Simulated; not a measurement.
**CCSD/aug-cc-pVDZ run of [BF4]− (tetrafluoroborate)**

What is the energy change on altering one bond length of [BF4]− (tetrafluoroborate) at CCSD/aug-cc-pVDZ? 

The calculation is run with an electronic-structure code.

**1. The structure to begin with**

The species is [BF4]− (5 atoms), meant as a singlet with charge -1. SMILES: `F[B-](F)(F)F`. The coordinates come from a PBE0-D4/def2-TZVPD relaxation.

Bond lengths: F1–B2 1.406 Å, B2–F3 1.406 Å, B2–F4 1.406 Å, B2–F5 1.406 Å. Angles: F1–B2–F3 109.5°, F1–B2–F4 109.5°, F1–B2–F5 109.5°, F3–B2–F4 109.5°, F3–B2–F5 109.5°, F4–B2–F5 109.5°.

**2. The energy at CCSD/aug-cc-pVDZ**

File run.yaml:

```yaml
crystal:
  periodic: [false, false, false]
  atoms:
    - symbol: F
      position_ang: [-0.057100, -0.040200, 1.404000]
    - symbol: B
      position_ang: [0.000000, 0.000000, 0.000100]
    - symbol: F
      position_ang: [0.948900, -0.931000, -0.457200]
    - symbol: F
      position_ang: [-1.262500, -0.319100, -0.529700]
    - symbol: F
      position_ang: [0.370700, 1.290300, -0.417200]
basis:
  gaussian:
    orbitals: aug-cc-pVDZ
correlation:
  method: ccsd
  frozen_orbitals: {B: 1, F: 1}
accuracy: high
total_charge: -1
scf:
  omitted_lower_state_checks: [cluster_reference, increment]
```

On the command line:

```bash
$ dft run run.yaml --threads 1 --pin off --max-ram 3480MiB --events-out events.jsonl --progress --plain --runs-dir runs
```

Output, shortened:

```text
Warning: RAYON_NUM_THREADS=1 ignored (pool sized by the plan → 1); use --threads N
Functional definition: HF
  name "HF"
[...]
2347 factors; integrals over basis functions are off by at most 2.7e-9 eV
[...]
mean field -11504.50278597 eV, -422.7826793522 hartree, gradient 8.8e-8 eV, S^2 0.000000; 0 other end points of the search recorded, 0 dependent functions left out
5 core orbitals not correlated: weight in the atoms' cores, before any rotation towards them, 1.000 or more for the frozen orbitals, at most 0.000 for the correlated occupied ones
reference -11504.50278597 eV, -422.7826793522 hartree; 16, 16 occupied and 94, 94 virtual orbitals, 2347 factors
second order -24.93638711 eV of doubles, -0.00000000 eV of singles
cycle   1  -24.52595577 eV  change    4.1e-1 eV  update   1.1e-1
[...]
cycle  18  -25.10104151 eV  change   3.0e-10 eV  update   1.5e-9
Total energy: -11529.60382747 eV, -423.7051256135 hartree
Checks for a lower state left out: cluster_reference, increment
```

Run time: 18 s. Hardware: 1 thread of AMD EPYC 9R45 (Zen 5), shared host; peak memory 1.2 GiB.

**3. The distorted shape at the same level**

File in.yaml:

```yaml
crystal:
  periodic: [false, false, false]
  atoms:
    - {symbol: F, position_ang: [-0.085652, -0.060301, 2.105996]}
    - {symbol: B, position_ang: [0.000000, 0.000000, 0.000100]}
    - {symbol: F, position_ang: [0.948900, -0.931000, -0.457200]}
    - {symbol: F, position_ang: [-1.262500, -0.319100, -0.529700]}
    - {symbol: F, position_ang: [0.370700, 1.290300, -0.417200]}
basis:
  gaussian:
    orbitals: aug-cc-pVDZ
total_charge: -1
correlation:
  method: ccsd
  frozen_orbitals: {B: 1, F: 1}
accuracy: high
scf:
  omitted_lower_state_checks: [cluster_reference, increment]
```

On the command line:

```bash
$ dft run in.yaml --threads 1 --pin off --max-ram 3480MiB --events-out events.jsonl --progress --plain --runs-dir runs
```

Output, shortened:

```text
Warning: RAYON_NUM_THREADS=1 ignored (pool sized by the plan → 1); use --threads N
[... 2 set-up lines as earlier in the session ...]
[...]
2331 factors; integrals over basis functions are off by at most 2.8e-9 eV
[...]
mean field -11502.10295193 eV, -422.6944870782 hartree, gradient 2.8e-8 eV, S^2 0.000000; 0 other end points of the search recorded, 0 dependent functions left out
5 core orbitals not correlated: weight in the atoms' cores, before any rotation towards them, 1.000 or more for the frozen orbitals, at most 0.000 for the correlated occupied ones
reference -11502.10295193 eV, -422.6944870782 hartree; 16, 16 occupied and 94, 94 virtual orbitals, 2331 factors
second order -25.41648511 eV of doubles, -0.00000000 eV of singles
cycle   1  -24.74820516 eV  change    6.7e-1 eV  update   1.4e-1
[...]
cycle  22  -25.45648699 eV  change   -1.3e-9 eV  update   1.2e-9
Total energy: -11527.55943893 eV, -423.6299957201 hartree
Checks for a lower state left out: cluster_reference, increment
```

Wall time 21 s (1 thread of AMD EPYC 9R45 (Zen 5), shared host); peak memory 1.2 GiB.

**4. Results**

At CCSD/aug-cc-pVDZ, 5 core orbitals frozen:

| quantity | value |
| --- | --- |
| first shape: total energy | -423.70513 Eh |
| first shape: correlation energy (5 core orbitals frozen) | -922.4 mEh |
| first shape: T1 diagnostic | 0.014 |
| distorted shape: total energy | -423.63000 Eh |
| distorted shape: correlation energy (5 core orbitals frozen) | -935.5 mEh |
| distorted shape: T1 diagnostic | 0.017 |
| energy change with the F1–B2 bond stretched from 1.406 to 2.108 Å | 2.044 eV |

In words: With the F1–B2 bond stretched from 1.406 to 2.108 Å the energy rises by 2.04 eV (197 kJ/mol). The first shape isn't relaxed at this level, so the change isn't measured from a minimum.
